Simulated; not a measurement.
# Ir2Ru: one candidate of a structure search, part 3 of 4

The task: take a trial cell of Ir2Ru to zero force and stress.

DFT PBE, scalar-relativistic, plane waves, PAW. The steps go on from the part before.

## (4) Spin check on a coarse mesh

Contents of input.yaml:

```yaml
crystal:
  lattice:
    - [2.7605042706, 0.0, 0.0]
    - [-1.3802521353, 2.3906668256, 0.0]
    - [0.0, 0.0, 13.0235141765]
  atoms:
    - { symbol: Ru, position: [0.3333333333, 0.6666666667, 0.6656896704], spin: 1.0 }
    - { symbol: Ru, position: [0.3333333333, 0.6666666667, 0.3343103296], spin: 1.0 }
    - { symbol: Ir, position: [0.3333333333, 0.6666666667, 0.0], spin: 1.0 }
    - { symbol: Ir, position: [0.6666666667, 0.3333333333, 0.8296257524], spin: 1.0 }
    - { symbol: Ir, position: [0.6666666667, 0.3333333333, 0.1703742476], spin: 1.0 }
    - { symbol: Ir, position: [0.6666666667, 0.3333333333, 0.5], spin: 1.0 }
basis:
  ecutwfc: 420
kpoints:
  mp_grid: { grid: [6, 6, 2] }
hamiltonian:
  xc: pbe
scf:
  occupations: { method: gaussian, width: 0.1 }
  lower_state_search: "off"
output:
  forces: true
  stress: true
  eigenvalues: true
  populations: true
magnetization:
  spin_polarized: true
```

On the command line:

```sh
$ dft run input.yaml --threads 1 --pin off --max-ram 2560MiB --backend cpu --events-out ev --progress --plain --runs-dir out
```

What it wrote, shortened:

```text
[...]
SCF converged after 20 iterations
Magnetization: 0.0000 μB (50.0000 up, 50.0000 down)
Absolute magnetization: 0.0000 μB (∫|ρ↑−ρ↓|, with the PAW one-centre terms)
Spin contamination: 0.0000 ħ² per cell (⟨S²⟩ above its minimum at these occupations)
[...]
       -0.000000      -0.000000      -0.345498
  P = ⅓ Tr σ = -0.0580 GPa (-0.580 kbar)
--- Band table (eV; the first three rows and the last of 28) ---
[...]
--- Löwdin populations: 6 sites ---
  site symbol       q [e]    m [muB]
     0     Ru     16.0074     0.0000
     1     Ru     16.0074     0.0000
     2     Ir     16.8336    -0.0000
     3     Ir     16.7479     0.0000
     4     Ir     16.7479     0.0000
     5     Ir     16.7202    -0.0000
  spilling = 0.009356 (of n_electrons = 100.000000)
```

It took 50 s on 1 thread of Intel Xeon at 2.50GHz (Skylake/Cascade Lake), shared host; peak memory 0.43 GiB.

Site by site:

```tsv
atom	Löwdin electrons
Ru1	16.01
Ru2	16.01
Ir3	16.83
Ir4	16.75
Ir5	16.75
Ir6	16.72
```

The Löwdin counts miss 0.94 of the 100 electrons, which the atomic orbitals do not span, so they are no charges.

The same cell is solved with trial moments on Ir and Ru. The largest site moment that stays is 0.00 μB and the cell's total 0.00 μB. The workflow keeps spin only above 0.25 μB on a site, so the next run goes without spin.

## (5) Full relaxation

The end of the coarse run is made exact in the group found at a tolerance of 0.06 Å and reduced to its primitive cell.

Contents of input.yaml:

```yaml
crystal:
  lattice:
    - [2.7605042706, 0.0, 0.0]
    - [-1.3802521353, 2.3906668256, 0.0]
    - [0.0, 0.0, 13.0235141765]
  atoms:
    - { symbol: Ru, position: [0.3333333333, 0.6666666667, 0.6656896704] }
    - { symbol: Ru, position: [0.3333333333, 0.6666666667, 0.3343103296] }
    - { symbol: Ir, position: [0.3333333333, 0.6666666667, 0.0] }
    - { symbol: Ir, position: [0.6666666667, 0.3333333333, 0.8296257524] }
    - { symbol: Ir, position: [0.6666666667, 0.3333333333, 0.1703742476] }
    - { symbol: Ir, position: [0.6666666667, 0.3333333333, 0.5] }
basis:
  ecutwfc: 420
kpoints:
  mp_grid: { grid: [18, 18, 4] }
hamiltonian:
  xc: pbe
scf:
  occupations: { method: gaussian, width: 0.1 }
output:
  forces: true
  stress: true
  eigenvalues: true
  write_density: true
  write_potential: true
  elf: true
  volumetric_format: npy
relax:
  adjacent_minimum: "off"
  f_tol: 0.01
  max_steps: 80
  cell: { stress_tol: 0.05 }
```

On the command line:

```sh
$ dft run input.yaml --threads 1 --pin off --max-ram 2560MiB --backend cpu --events-out ev --progress --plain --runs-dir out
```

What it wrote:

```text
Warning: RAYON_NUM_THREADS=1 ignored (pool sized by the plan → 1); use --threads N
[... 9 set-up lines as earlier in the session ...]
Crystal: 6 atoms, lattice volume = 85.948 Å³
Basis set: ecut = 420 eV, 1681 PW (Γ), exchange–correlation on 40×40×180 points (8 copies of the dense FFT grid, shifted against one another)
Bands: 60, of which v1, the nominal top of the filled ones, is band 50 counted from 1 (49 counted from 0)
[... 2 set-up lines as earlier in the session ...]
k-points: 111 of 1296 (time reversal used)
[... 8 set-up lines as earlier in the session ...]
SCF iter   1: F=—  HF=-59498.613951 eV  |F-HF|=—  |Δ(HF+E_count)|=         —  Δρ=8.97e-3  dr2=2.20e-1  ethr=1.77e-3  ⟨swp⟩=5.3  Hψ=20600  notcnv=0  defer=11
preconditioner: auto → Kerker (q_TF=auto, 2.798 Å⁻¹)  [metal: Δε(μ)=0.000 eV  Ē_g=5.995 eV  σ=0.100 eV  W_gap=0.00  n_scr=28 (ndim 8)  ℏωp=28.9 eV  f_vac=0.000  D(μ)=6.11/eV (n_scr^D=80)]
SCF iter   2: F=—  HF=-59498.622902 eV  |F-HF|=—  |Δ(HF+E_count)|=   8.95e-3  Δρ=5.14e-3  dr2=8.17e-2  ethr=2.20e-4  ⟨swp⟩=1.0  Hψ=7659  notcnv=0  defer=20
SCF iter   3: F=—  HF=-59498.626054 eV  |F-HF|=—  |Δ(HF+E_count)|=   3.15e-3  Δρ=5.40e-4  dr2=2.06e-3  ethr=8.17e-5  ⟨swp⟩=1.0  Hψ=6398  notcnv=0  defer=20
SCF iter   4: F=—  HF=-59498.626003 eV  |F-HF|=—  |Δ(HF+E_count)|=   5.10e-5  Δρ=1.85e-4  dr2=4.65e-4  ethr=2.06e-6  ⟨swp⟩=1.0  Hψ=6397  notcnv=0  defer=20
SCF iter   5: F=—  HF=-59498.625996 eV  |F-HF|=—  |Δ(HF+E_count)|=   7.28e-6  Δρ=9.30e-5  dr2=9.10e-6  ethr=4.65e-7  ⟨swp⟩=1.0  Hψ=6398  notcnv=0  defer=20
SCF iter   6: F=—  HF=-59498.626021 eV  |F-HF|=—  |Δ(HF+E_count)|=   2.50e-5  Δρ=2.20e-5  dr2=2.61e-6  ethr=9.10e-9  ⟨swp⟩=2.0  Hψ=11447  notcnv=0  defer=20
SCF iter   7: F=-59498.626021 eV  HF=-59498.626021 eV  |F-HF|=2.25e-8  |Δ(HF+E_count)|=   4.34e-8  Δρ=4.54e-6  dr2=3.48e-8  ethr=1.00e-10  ⟨swp⟩=9.5  Hψ=41183  notcnv=0
SCF 1 converged in 7 iterations: F = -59498.626021 eV  dr2 = 3.48e-8
relax step   1: F+E_penalty+E_count = -59498.62602068 eV  Δ(F+E_penalty+E_count) = +0.000e0 eV  max|allowed force component| = 4.808e-2 eV/Å  Δτ_max = 0.0000 Å  P = -0.836 GPa  Ω = 85.948 Å³  (7 SCF iters, dr2 threshold 1.00e-7 eV, accepted)
Crystal: 6 atoms, lattice volume = 85.050 Å³
Basis set: ecut = 420 eV, 1671 PW (Γ), exchange–correlation on 40×40×180 points (8 copies of the dense FFT grid, shifted against one another)
[... 2 set-up lines as earlier in the session ...]
iter 1 solved again at ethr=1.70e-5 eV; its pass at ethr=3.10e-3 eV (dr2=1.70e-2 eV) is discarded
SCF iter   1: F=—  HF=-59498.628489 eV  |F-HF|=—  |Δ(HF+E_count)|=         —  Δρ=3.67e-3  dr2=1.70e-2  ethr=1.70e-5  ⟨swp⟩=2.1  Hψ=30690  notcnv=0
preconditioner: auto → Kerker (q_TF=auto, 2.803 Å⁻¹)  [metal: Δε(μ)=0.008 eV  Ē_g=6.070 eV  σ=0.100 eV  W_gap=0.05  n_scr=28 (ndim 8)  ℏωp=29.0 eV  f_vac=0.000  D(μ)=6.11/eV (n_scr^D=80)]
SCF iter   2: F=—  HF=-59498.627664 eV  |F-HF|=—  |Δ(HF+E_count)|=   8.24e-4  Δρ=1.98e-3  dr2=5.61e-3  ethr=1.70e-5  ⟨swp⟩=1.0  Hψ=6660  notcnv=0
SCF iter   3: F=—  HF=-59498.627264 eV  |F-HF|=—  |Δ(HF+E_count)|=   4.00e-4  Δρ=2.67e-4  dr2=2.25e-4  ethr=5.61e-6  ⟨swp⟩=1.0  Hψ=6660  notcnv=0
SCF iter   4: F=—  HF=-59498.627246 eV  |F-HF|=—  |Δ(HF+E_count)|=   1.76e-5  Δρ=6.90e-5  dr2=1.60e-5  ethr=2.25e-7  ⟨swp⟩=1.1  Hψ=6701  notcnv=0
SCF iter   5: F=—  HF=-59498.627246 eV  |F-HF|=—  |Δ(HF+E_count)|=   8.30e-7  Δρ=2.07e-5  dr2=2.39e-6  ethr=1.60e-8  ⟨swp⟩=1.5  Hψ=7418  notcnv=0
SCF iter   6: F=-59498.627245 eV  HF=-59498.627246 eV  |F-HF|=1.41e-7  |Δ(HF+E_count)|=   7.96e-8  Δρ=5.48e-6  dr2=1.55e-7  ethr=6.00e-10  ⟨swp⟩=8.3  Hψ=39289  notcnv=0
SCF 2 converged in 6 iterations: F = -59498.627245 eV  dr2 = 1.55e-7
relax step   2: F+E_penalty+E_count = -59498.62724542 eV  Δ(F+E_penalty+E_count) = -1.225e-3 eV  max|allowed force component| = 4.445e-2 eV/Å  Δτ_max = 0.0129 Å  P = +2.447 GPa  Ω = 85.050 Å³  energy of the carried Pulay correction = +4.383e-4 eV  (6 SCF iters, dr2 threshold 6.00e-7 eV, accepted)
Crystal: 6 atoms, lattice volume = 85.841 Å³
Basis set: ecut = 420 eV, 1695 PW (Γ), exchange–correlation on 40×40×180 points (8 copies of the dense FFT grid, shifted against one another)
iter 1 solved again at ethr=3.09e-6 eV; its pass at ethr=3.10e-3 eV (dr2=3.09e-3 eV) is discarded
SCF iter   1: F=—  HF=-59498.645767 eV  |F-HF|=—  |Δ(HF+E_count)|=         —  Δρ=1.72e-3  dr2=2.96e-3  ethr=3.09e-6  ⟨swp⟩=2.0  Hψ=31314  notcnv=0
preconditioner: auto → Kerker (q_TF=auto, 2.799 Å⁻¹)  [metal: Δε(μ)=0.004 eV  Ē_g=5.996 eV  σ=0.100 eV  W_gap=0.02  n_scr=28 (ndim 8)  ℏωp=28.9 eV  f_vac=0.000  D(μ)=6.16/eV (n_scr^D=80)]
SCF iter   2: F=—  HF=-59498.645587 eV  |F-HF|=—  |Δ(HF+E_count)|=   1.80e-4  Δρ=9.33e-4  dr2=9.15e-4  ethr=2.96e-6  ⟨swp⟩=1.0  Hψ=6660  notcnv=0
SCF iter   3: F=—  HF=-59498.645510 eV  |F-HF|=—  |Δ(HF+E_count)|=   7.75e-5  Δρ=1.29e-4  dr2=2.49e-5  ethr=9.15e-7  ⟨swp⟩=1.0  Hψ=6660  notcnv=0
SCF iter   4: F=—  HF=-59498.645526 eV  |F-HF|=—  |Δ(HF+E_count)|=   1.61e-5  Δρ=2.83e-5  dr2=1.59e-6  ethr=2.49e-8  ⟨swp⟩=2.5  Hψ=9796  notcnv=0
iter 5 did not close the SCF: its close was put off for the readings that it lacked (scf_convergence_deferred on its scf_iter line)
SCF iter   5: F=-59498.645525 eV  HF=-59498.645525 eV  |F-HF|=1.12e-7  |Δ(HF+E_count)|=   1.03e-7  Δρ=6.10e-6  dr2=1.25e-7  ethr=1.59e-9  ⟨swp⟩=1.1  Hψ=6670  notcnv=0
SCF iter   6: F=-59498.645525 eV  HF=-59498.645525 eV  |F-HF|=1.03e-8  |Δ(HF+E_count)|=   8.99e-9  Δρ=1.85e-6  dr2=1.17e-8  ethr=1.25e-10  ⟨swp⟩=6.2  Hψ=38367  notcnv=0
SCF 3 converged in 6 iterations: F = -59498.645525 eV  dr2 = 1.17e-8
relax step   3: F+E_penalty+E_count = -59498.64552547 eV  Δ(F+E_penalty+E_count) = -1.828e-2 eV  max|allowed force component| = 1.410e-2 eV/Å  Δτ_max = 0.0065 Å  P = -0.683 GPa  Ω = 85.841 Å³  energy of the carried Pulay correction = +5.192e-5 eV  (6 SCF iters, dr2 threshold 6.00e-7 eV, accepted)
[... 12 lines left out ...]
relax step   4: F+E_penalty+E_count = -59498.64590606 eV  Δ(F+E_penalty+E_count) = -3.806e-4 eV  max|allowed force component| = 1.560e-2 eV/Å  Δτ_max = 0.0016 Å  P = +0.278 GPa  Ω = 85.598 Å³  energy of the carried Pulay correction = +1.702e-4 eV  (6 SCF iters, dr2 threshold 6.00e-7 eV, accepted)
[... 13 lines left out ...]
relax step   5: F+E_penalty+E_count = -59498.64600072 eV  Δ(F+E_penalty+E_count) = -9.466e-5 eV  max|allowed force component| = 1.553e-3 eV/Å  Δτ_max = 0.0011 Å  P = +0.004 GPa  Ω = 85.665 Å³  energy of the carried Pulay correction = +1.373e-4 eV  (6 SCF iters, dr2 threshold 6.00e-7 eV, accepted)
[... 1 set-up line as earlier in the session ...]
iter 1 solved again at ethr=4.02e-8 eV; its pass at ethr=3.10e-3 eV (dr2=4.02e-5 eV) is discarded
SCF iter   1: F=—  HF=-59498.645841 eV  |F-HF|=—  |Δ(HF+E_count)|=         —  Δρ=7.90e-5  dr2=2.80e-7  ethr=4.02e-8  ⟨swp⟩=3.2  Hψ=38757  notcnv=0
SCF iter   2: F=—  HF=-59498.645873 eV  |F-HF|=—  |Δ(HF+E_count)|=   3.16e-5  Δρ=3.97e-5  dr2=6.32e-8  ethr=2.80e-10  ⟨swp⟩=2.2  Hψ=12024  notcnv=0
SCF iter   3: F=—  HF=-59498.645875 eV  |F-HF|=—  |Δ(HF+E_count)|=   1.94e-6  Δρ=3.12e-6  dr2=1.34e-9  ethr=6.32e-11  ⟨swp⟩=2.1  Hψ=12295  notcnv=0
iter 4 did not close the SCF: its close was put off for the readings that it lacked (scf_convergence_deferred on its scf_iter line)
SCF iter   4: F=-59498.645875 eV  HF=-59498.645875 eV  |F-HF|=3.64e-11  |Δ(HF+E_count)|=   9.03e-9  Δρ=3.07e-7  dr2=4.35e-11  ethr=1.34e-12  ⟨swp⟩=2.5  Hψ=10150  notcnv=0
iter 5 did not close the SCF: its close was put off for the readings that it lacked (scf_convergence_deferred on its scf_iter line)
SCF iter   5: F=-59498.645875 eV  HF=-59498.645875 eV  |F-HF|=0.00e0  |Δ(HF+E_count)|=  2.18e-11  Δρ=7.79e-8  dr2=3.65e-12  ethr=1.00e-12  ⟨swp⟩=1.0  Hψ=6660  notcnv=0
iter 6 did not close the SCF: its close was put off for the readings that it lacked (scf_convergence_deferred on its scf_iter line)
SCF iter   6: F=-59498.645875 eV  HF=-59498.645875 eV  |F-HF|=1.46e-11  |Δ(HF+E_count)|=  1.46e-11  Δρ=1.10e-8  dr2=5.10e-13  ethr=1.00e-12  ⟨swp⟩=1.0  Hψ=6660  notcnv=0
iter 7 did not close the SCF: its close was put off for the readings that it lacked (scf_convergence_deferred on its scf_iter line)
SCF iter   7: F=-59498.645875 eV  HF=-59498.645875 eV  |F-HF|=0.00e0  |Δ(HF+E_count)|=    0.00e0  Δρ=4.68e-9  dr2=3.26e-14  ethr=1.00e-12  ⟨swp⟩=1.0  Hψ=6660  notcnv=0
SCF iter   8: F=-59498.645875 eV  HF=-59498.645875 eV  |F-HF|=3.64e-11  |Δ(HF+E_count)|=  1.46e-11  Δρ=1.29e-9  dr2=8.27e-15  ethr=1.00e-12  ⟨swp⟩=2.1  Hψ=18903  notcnv=0
SCF 6 converged in 8 iterations: F = -59498.645875 eV  dr2 = 8.27e-15
relax step   6: F+E_penalty+E_count = -59498.64587462 eV  Δ(F+E_penalty+E_count) = +1.261e-4 eV  max|allowed force component| = 1.540e-3 eV/Å  Δτ_max = 0.0000 Å  P = +0.005 GPa  Ω = 85.665 Å³  stress off target by 6.51e-3 GPa  SCF on the basis re-selected at this cell (its energy is not comparable with the rows above)  (8 SCF iters)
basis re-selected at this cell: Δ(F+E_penalty+E_count) = +1.261e-4 eV, ΔP = +0.001 GPa vs the last step (what re-selecting the basis moved, of the pressure what is left beyond the Pulay correction that the steps carried, after the strain that the cell walked since its last selection, with what the two solves' SCF thresholds leave and, on support functions, any second-order correction that the steps lacked; it is no measure of the basis error at this ecutwfc). This SCF's stress stands 6.51e-3 GPa from its target on what of the cell is left free (relax.cell.stress_tol is 5.00e-2 GPa) and its largest allowed force component is 1.54e-3 eV/Å (relax.f_tol is 1.00e-2 eV/Å): within both
SCF converged after 8 iterations
Free energy (F): -59498.645875 eV
Harris-Foulkes:  -59498.645875 eV  (|F-HF|=3.64e-11)
Internal energy: -59498.615362 eV  (E = F + TS)
E sigma→0 (E₀):  -59498.630618 eV
Entropy (-TS):   -0.030512 eV (-5.085 meV/atom)
Fermi energy:    24.511485 eV
--- Per-component energies (eV) ---
  E_band       = -498.120010
  E_kinetic    = 3516.152470
  E_local      = -6927.538301  (includes V_loc(G=0)·N_el)
  E_nonlocal   = 976.319677
  E_hartree    = 2492.307793
  E_xc         = -1452.061504
  E_vxc        = -1677.650128  (∫ρ·V_xc dr)
  E_paw        = -43814.578072  (= ΣΔE_a)
  E_vpaw       = -1370.019211  (= ΣTr[D̂ρ^β])
  E_aug_tail   = -0.000101  (compensation charges beyond the density's cutoff)
  E_ewald      = -14289.217324
  E_smearing   = -0.030512  (= −TS)
  E_closure    = -0.000000  (closes the sum)
  Σ components = -59498.645875   (vs F -59498.645875, Δ=0.00e0)
--- Forces (eV/Å), atoms counted from 1 ---
  atom   1  Ru     0.00000000     0.00000000     0.00040447
  atom   2  Ru     0.00000000     0.00000000    -0.00040447
  atom   3  Ir     0.00000000     0.00000000     0.00000000
  atom   4  Ir    -0.00000000    -0.00000000    -0.00153992
  atom   5  Ir    -0.00000000    -0.00000000     0.00153992
  atom   6  Ir     0.00000000    -0.00000000    -0.00000000
  max |Σ_I F_I| component: 7.40e-17 eV/Å
--- Stress (GPa, compression-positive) ---
        0.006506      -0.000000       0.000000
       -0.000000       0.006506       0.000000
        0.000000       0.000000       0.002663
  P = ⅓ Tr σ = 0.0052 GPa (0.052 kbar)
--- Band table (eV; the first three rows and the last of 111) ---
  k-point 0: bands = ["-68.3940", "-68.3772", "-68.3746", "-68.2333", "-48.7474", "-48.7470", "-25.4675", "-25.3099", "-25.2883", "-24.9766", "-24.9766", "-24.9696", "-24.9696", "-24.9611", "-24.9611", "-24.9575", "-24.8239", "-24.8239", "-18.8138", "-18.7901", "-18.3434", "-18.3434", "-18.3429", "-18.3429", "14.0825", "15.2441", "15.4323", "16.5744", "17.6766", "17.9467", "20.3898", "20.6780", "20.6780", "20.7471", "20.7471", "20.8198", "20.9272", "20.9272", "21.1430", "21.1430", "21.2814", "21.5571", "21.5571", "21.7559", "21.7625", "22.0156", "22.0156", "22.3852", "22.3852", "23.5539", "23.5539", "23.5663", "23.5663", "24.4398", "24.7221", "24.7221", "24.9433", "24.9433", "25.0886", "25.0886"]
  k-point 1: bands = ["-68.3940", "-68.3772", "-68.3746", "-68.2333", "-48.7474", "-48.7470", "-25.4674", "-25.3120", "-25.2864", "-24.9766", "-24.9766", "-24.9696", "-24.9696", "-24.9611", "-24.9611", "-24.9575", "-24.8239", "-24.8239", "-18.8139", "-18.7901", "-18.3434", "-18.3434", "-18.3429", "-18.3429", "14.1171", "14.9918", "15.7019", "16.5423", "17.6737", "17.9486", "20.3916", "20.6849", "20.6924", "20.6924", "20.7540", "20.7540", "20.9044", "20.9044", "21.1153", "21.1153", "21.2405", "21.3885", "21.6067", "21.6067", "21.9577", "21.9577", "22.5112", "22.5112", "22.5226", "23.1619", "23.1619", "23.9532", "23.9532", "24.1531", "24.5967", "24.5967", "24.9730", "24.9730", "25.1006", "25.1006"]
  k-point 2: bands = ["-68.3940", "-68.3772", "-68.3746", "-68.2333", "-48.7474", "-48.7470", "-25.4672", "-25.3138", "-25.2847", "-24.9766", "-24.9766", "-24.9696", "-24.9696", "-24.9611", "-24.9611", "-24.9576", "-24.8239", "-24.8239", "-18.8138", "-18.7901", "-18.3434", "-18.3434", "-18.3429", "-18.3429", "14.1590", "14.8448", "15.8701", "16.4994", "17.6714", "17.9497", "20.4389", "20.4907", "20.7119", "20.7119", "20.7584", "20.7584", "20.8808", "20.8808", "21.0885", "21.0885", "21.2615", "21.2974", "21.6660", "21.6660", "21.8965", "21.8965", "22.7830", "22.7830", "22.8115", "22.8115", "23.2450", "23.5811", "24.2557", "24.2557", "24.3726", "24.3726", "24.9901", "24.9901", "25.1119", "25.1119"]
  k-point 110: bands = ["-68.3512", "-68.3317", "-68.3317", "-68.1931", "-48.6463", "-48.6463", "-25.4000", "-25.3708", "-25.3615", "-25.3555", "-25.3455", "-25.3448", "-25.3398", "-25.2209", "-25.2014", "-25.1797", "-25.0685", "-25.0017", "-18.7979", "-18.7950", "-18.7924", "-18.7896", "-18.7117", "-18.7038", "18.2885", "18.4549", "18.6583", "18.7534", "19.0534", "19.0572", "19.1413", "19.2659", "19.4599", "19.5457", "19.8238", "19.9468", "20.4451", "20.5644", "20.5743", "20.9628", "21.0309", "21.4393", "22.1419", "22.4313", "22.7623", "22.8521", "24.3855", "24.6690", "24.6884", "24.7705", "24.9115", "24.9623", "25.0442", "25.1994", "29.3081", "29.3936", "29.6869", "31.0401", "31.3350", "31.4502"]
--- Relaxed structure (5 steps of the walk, 5 accepted, 1 SCFs on fresh bases) ---
  F+E_penalty+E_count = -59498.64587462 eV   max|allowed force component| = 1.540e-3 eV/Å   (the final SCF, on the basis selected at the relaxed cell)
  cell:  # Å, volume = 85.6654 Å³
    - [2.7420893952324925, 1.798787472250866e-32, 1.2850274672700482e-33]
    - [-1.3710446976162463, 2.374719075719247, 1.5367112127818642e-19]
    - [4.5468794276294863e-33, 8.371463581023725e-19, 13.15563398739327]
  atoms:
    - { symbol: Ru, position: [0.33333333333333326, 0.6666666666666666, 0.6651991615632936] }
    - { symbol: Ru, position: [0.33333333333333326, 0.6666666666666666, 0.33480083843670677] }
    - { symbol: Ir, position: [0.33333333333333326, 0.6666666666666666, -1.664991733862206e-20] }
    - { symbol: Ir, position: [0.6666666666666666, 0.3333333333333333, 0.8290963384870039] }
    - { symbol: Ir, position: [0.6666666666666666, 0.3333333333333333, 0.17090366151299624] }
    - { symbol: Ir, position: [0.6666666666666666, 0.3333333333333333, 0.5000000000000001] }
```

Run time: 8.6 min. Hardware: 1 thread of Intel Xeon at 2.50GHz (Skylake/Cascade Lake), shared host; peak memory 0.68 GiB.

Step by step:

| step | energy from step 1 (eV/cell) | largest force component (eV/Å) | pressure (GPa) | volume (Å³) |
| --- | --- | --- | --- | --- |
| 1 | 0.0000 | 0.0481 | -0.84 | 85.95 |
| 2 | -0.0012 | 0.0445 | 2.45 | 85.05 |
| 3 | -0.0195 | 0.0141 | -0.68 | 85.84 |
| 4 | -0.0199 | 0.0156 | 0.28 | 85.60 |
| 5 | -0.0200 | 0.0016 | 0.00 | 85.67 |
| 6 | -0.0199 | 0.0015 | 0.01 | 85.67 |

Step 1 is the start. Step 6 repeats the geometry before it on a plane-wave basis chosen anew for that cell, so its energy need not be comparable with the rows above.

|  | before | after | change |
| --- | --- | --- | --- |
| a (Å) | 2.761 | 2.742 | -0.7 % |
| b (Å) | 2.761 | 2.742 | -0.7 % |
| c (Å) | 13.024 | 13.156 | +1.0 % |
| volume (Å³/atom) | 14.32 | 14.28 | -0.3 % |
| shortest distance (Å) | 2.664 | 2.675 | +0.4 % |
| space group (0.01 Å) | P-6m2 | P-6m2 | same |

The run keeps the 12 symmetry operations of the start, so it could not have lowered the symmetry.

Density in a lattice plane of the grid's cell (edges 2.74 and 13.16 Å, at 0.667 of the third edge), which holds Ru and Ir.

Ten even steps from ' ' (0.29 e/Å³) to '@' (9.53 e/Å³):
```
  ..--..    
            
          ..
          ..
            
  --##--    
  **@@**    
    ..      
            
        ..::
            
    ..      
  **@@**    
  --##--    
            
          ..
          ..
            
  ..--..    
  ##@@##..  
```
Columns run along the first of these edges and rows up along the second, over one cell in 6 and 20 even steps from the bottom left corner. Atoms in the plane (fractional): Ru at (0.33, 0.67), Ru at (0.33, 0.33), Ir at (0.33, 1.00).

ELF in the same plane.

Ten even steps from ' ' (0.22) to '@' (0.67):
```
..++%%**....
..........  
::......::==
::......::--
::      ::..
  %%@@%%....
::@@==@@::..
  ..--..  ..
......::....
--......--++
......::....
  ..--..  ..
::@@==@@::..
  %%@@%%....
::      ::..
::......::--
::......::==
..........  
..++%%**....
--@@::@@--::
```
Columns run along the first of these edges and rows up along the second, over one cell in 6 and 20 even steps from the bottom left corner. Atoms in the plane (fractional): Ru at (0.33, 0.67), Ru at (0.33, 0.33), Ir at (0.33, 1.00).

Both are smooth fields of the valence electrons: close to the nuclei they are not physical.

(Continued in part 4 of 4.)
